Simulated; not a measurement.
# CH2ClFOSi: reading failed and doubtful runs

Aim: try 3 inputs for CH2ClFOSi as typed, read how each ends, and find what has to change.

The runs use an electronic-structure code, Gaussian basis; the settings change from run to run.

## 1. The geometry

An earlier PBE0-D4 in a triple-zeta def2 set relaxation fixed the geometry.

SMILES `F[Si@H]1O[C@@H]1Cl`, 7 atoms, charge 0, spin multiplicity 1.

Atoms are counted from 1 here; the program's logs count them from 0.

Bond lengths: F1–Si2 1.580 Å, Si2–O3 1.645 Å, Si2–C4 1.797 Å, Si2–H6 1.467 Å, O3–C4 1.464 Å, C4–Cl5 1.757 Å, C4–H7 1.085 Å. Angles: F1–Si2–O3 117.3°, F1–Si2–C4 123.1°, F1–Si2–H6 108.7°, O3–Si2–C4 50.1°, O3–Si2–H6 119.3°, C4–Si2–H6 125.6°, Si2–O3–C4 70.3°, Si2–C4–O3 59.5°, Si2–C4–Cl5 122.8°, Si2–C4–H7 125.7°, O3–C4–Cl5 113.9°, O3–C4–H7 112.4°, Cl5–C4–H7 109.5°.

## 2. Input 1

Input file in.yaml:

```yaml
crystal:
  periodic: [false, false, false]
  atoms:
    - {symbol: F, position_ang: [-1.129632, -1.513330, 1.223860]}
    - {symbol: Si, position_ang: [-0.207916, -0.292294, 0.827587]}
    - {symbol: O, position_ang: [1.051985, -0.596743, -0.185614]}
    - {symbol: C, position_ang: [0.055366, 0.226651, -0.872879]}
    - {symbol: Cl, position_ang: [0.629841, 1.830434, -1.301128]}
    - {symbol: H, position_ang: [0.010492, 0.538591, 2.016446]}
    - {symbol: H, position_ang: [-0.348935, -0.261409, -1.754073]}
basis:
  gaussian: {orbitals: def2-SVPD}
hamiltonian: {xc: {name: wB97M-V}, dispersion: rvv10}
output: {forces: true}
```

Run with:

```console
$ dft run in.yaml --threads 2 --pin off --events-out ev --progress --plain --max-ram 4352MiB
```

The log of the run:

```text
Error: invalid value for `hamiltonian.dispersion`: this functional's text states its nonlocal part
```

Run time: 0.05 s. Hardware: 2 threads of Arm Neoverse V1, shared host.

What is wrong: The program refused the input. The dispersion term doesn't go with the functional. Cure: leave the dispersion key out, since this functional holds its own nonlocal correlation.

## 3. Input 2

Input file in.yaml:

```yaml
crystal:
  periodic: [false, false, false]
  atoms:
    - {symbol: F, position_ang: [-1.138951, -1.507025, 1.178876]}
    - {symbol: Si, position_ang: [-0.179985, -0.292616, 0.834216]}
    - {symbol: O, position_ang: [1.029711, -0.584994, -0.210610]}
    - {symbol: C, position_ang: [0.044059, 0.243750, -0.951846]}
    - {symbol: Cl, position_ang: [0.666546, 1.831345, -1.279021]}
    - {symbol: H, position_ang: [0.008729, 0.506961, 2.033693]}
    - {symbol: H, position_ang: [-0.317907, -0.313140, -1.742768]}
basis:
  gaussian: {orbitals: aug-cc-pVTZ}
total_charge: -1
magnetization: {spin_polarized: true, initial_magnetization: 1}
hamiltonian: {xc: {name: M06-2X}}
accuracy: high
output: {forces: true}
```

Launched as before.

The log of the run:

```text
Error: YAML parse error: error: line 15 column 19: hamiltonian.xc: no functional is named "M06-2X"; the names, which are not case-sensitive, are SVWN5, SPW92, PBE, PBE0, PBEsol, revPBE, revPBE0, RPBE, rPW86-PBE, HSE06, wPBEh, LC-wPBE, HISS, HF, BLYP, B3LYP, B3LYP5, BHLYP, CAM-B3LYP, r2SCAN, r2SCANh, r2SCAN0, r2SCAN50, B97, wB97, wB97X, wB97X-V, B97M-V, wB97M-V, B2PLYP, B2GP-PLYP, PBE0-DH, PBE-QIDH
  --> <input>:15:19
   |
13 | total_charge: -1
14 | magnetization: {spin_polarized: true, initial_magnetization: 1}
15 | hamiltonian: {xc: {name: M06-2X}}
   |                   ^ hamiltonian.xc: no functional is named "M06-2X"; the names, which are not case-sensitive, are SVWN5, SPW92, PBE, PBE0, PBEsol, revPBE, revPBE0, RPBE, rPW86-PBE, HSE06, wPBEh, LC-wPBE, HISS, HF, BLYP, B3LYP, B3LYP5, BHLYP, CAM-B3LYP, r2SCAN, r2SCANh, r2SCAN0, r2SCAN50, B97, wB97, wB97X, wB97X-V, B97M-V, wB97M-V, B2PLYP, B2GP-PLYP, PBE0-DH, PBE-QIDH
16 | accuracy: high
17 | output: {forces: true}
   |
```

Wall time 0.05 s (2 threads of Arm Neoverse V1, shared host).

**Diagnosis.** Refused before any calculation. The method's name isn't one that the program takes here. It also asks for charge -1 and multiplicity 2, another species or state than the molecule above. Its coordinates are also moved off the relaxed structure. Fix: name a functional that the program knows, and set charge and spin to those of the species named.

## 4. Input 3

Input file in.yaml:

```yaml
crystal:
  periodic: [false, false, false]
  atoms:
    - {symbol: F, position_ang: [-1.129632, -1.513330, 1.223860]}
    - {symbol: Si, position_ang: [-0.207916, -0.292294, 0.827587]}
    - {symbol: O, position_ang: [1.051985, -0.596743, -0.185614]}
    - {symbol: C, position_ang: [0.055366, 0.226651, -0.872879]}
    - {symbol: Cl, position_ang: [0.629841, 1.830434, -1.301128]}
    - {symbol: H, position_ang: [0.010492, 0.538591, 2.016446]}
    - {symbol: H, position_ang: [-0.348935, -0.261409, -1.754073]}
basis:
  gaussian: {orbitals: def2-TZVPD}
hamiltonian: {xc: {name: SVWN5}}
outputs: {forces: true}
output: {forces: true}
```

Same command.

The log of the run:

```text
Error: YAML parse error: error: line 14 column 1: unknown field `outputs`, expected one of crystal, accuracy, basis, kpoints, hamiltonian, magnetization, projection, total_charge, correlation, batch, efield, external_charges, scf, relax, neb, saddle, md, ramp, phonons, dielectric, real_time, elastic, magnetic_configurations, gw, evaluate, workflow, output, checkpoint, execution
  --> <input>:14:1
   |
12 |   gaussian: {orbitals: def2-TZVPD}
13 | hamiltonian: {xc: {name: SVWN5}}
14 | outputs: {forces: true}
   | ^ unknown field `outputs`, expected one of crystal, accuracy, basis, kpoints, hamiltonian, magnetization, projection, total_charge, correlation, batch, efield, external_charges, scf, relax, neb, saddle, md, ramp, phonons, dielectric, real_time, elastic, magnetic_configurations, gw, evaluate, workflow, output, checkpoint, execution
15 | output: {forces: true}
   |
```

It took 0.05 s on 2 threads of Arm Neoverse V1, shared host.

What is wrong: Refused before any calculation. The input holds a key that doesn't belong there. 

## 5. Summary

| input | level | ended | cause | time |
| --- | --- | --- | --- | --- |
| 1 | wB97M-V/def2-SVPD | refused | the dispersion term doesn't go with the functional | 0.05 s |
| 2 | M06-2X/aug-cc-pVTZ | refused | the method's name isn't one that the program takes here | 0.05 s |
| 3 | SVWN5/def2-TZVPD | refused | the input holds a key that doesn't belong there | 0.05 s |

3 refused. A refusal costs next to no computing time.
